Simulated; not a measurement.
# PtPb: the cost of one run

Program: an electronic-structure code. Level of theory: DFT PBE, scalar-relativistic, plane waves, PAW. These are calculated values, not measurements.

4 further runs of the same task are left out: 4 that didn't finish.

### Step 1. The structure to begin with

The structure is hexagonal, space group P6_3/mmc (No. 194). The conventional cell has a = 3.862 Å, b = 3.862 Å, c = 7.283 Å, α = 90.00°, β = 90.00°, γ = 120.00°. Around Pt (site symmetry -6m2) lie 6 Pb at 2.88 Å. Around Pb (site symmetry -3m) lie 6 Pt at 2.88 Å.

Structure file:

```
Pt Pb
1.0
     3.86164    0.00000    0.00000
    -1.93082    3.34428    0.00000
     0.00000    0.00000    7.28304
Pt Pb
2 2
Direct
  0.33333 0.66667 0.25000
  0.66667 0.33333 0.75000
  0.00000 0.00000 0.00000
  0.00000 0.00000 0.50000
```

It is the result of an earlier relaxation at this level (volume 23.51 Å³/atom; gap on the mesh: none (metal)).

### Step 2. Level of theory: r2SCAN

input.yaml reads:

```yaml
crystal:
  lattice:
    - [3.8616405354, 0.0, 0.0]
    - [-1.9308202677, 3.344278804, 0.0]
    - [0.0, 0.0, 7.2830418338]
  atoms:
    - { symbol: Pt, position: [0.3333333333, 0.6666666667, 0.25] }
    - { symbol: Pt, position: [0.6666666667, 0.3333333333, 0.75] }
    - { symbol: Pb, position: [0.0, 0.0, 0.0] }
    - { symbol: Pb, position: [0.0, 0.0, 0.5] }
basis:
  ecutwfc: 500
kpoints:
  mp_grid: { grid: [12, 12, 6] }
  band_path:
    path:
      - [[0.0, 0.0, 0.0], [0.5, 0.0, 0.0], [0.33333333, 0.33333333, 0.0], [0.0, 0.0, 0.0], [0.0, 0.0, 0.5], [0.5, 0.0, 0.5], [0.33333333, 0.33333333, 0.5], [0.0, 0.0, 0.5]]
      - [[0.5, 0.0, 0.5], [0.5, 0.0, 0.0]]
      - [[0.33333333, 0.33333333, 0.5], [0.33333333, 0.33333333, 0.0]]
    npoints: 14
hamiltonian:
  xc: r2scan
scf:
  occupations: { method: gaussian, width: 0.1 }
  n_extra_bands: 10
output:
  forces: true
  stress: true
  eigenvalues: true
  populations: true
  dos: { projected: true, de: 0.02, nscf_kmesh: { grid: [18, 18, 9] } }
  bader: true
  write_density: true
  write_potential: true
  elf: true
  volumetric_format: npy
```

Started as:

```bash
$ dft run input.yaml --threads 1 --pin off --max-ram 2560MiB --backend cpu --events-out ev --progress --plain --runs-dir out
```

Q: Estimate wall time and peak memory on 1 thread of Arm Neoverse V1, shared host.

About 2.3 min, with a peak of 0.89 GiB.
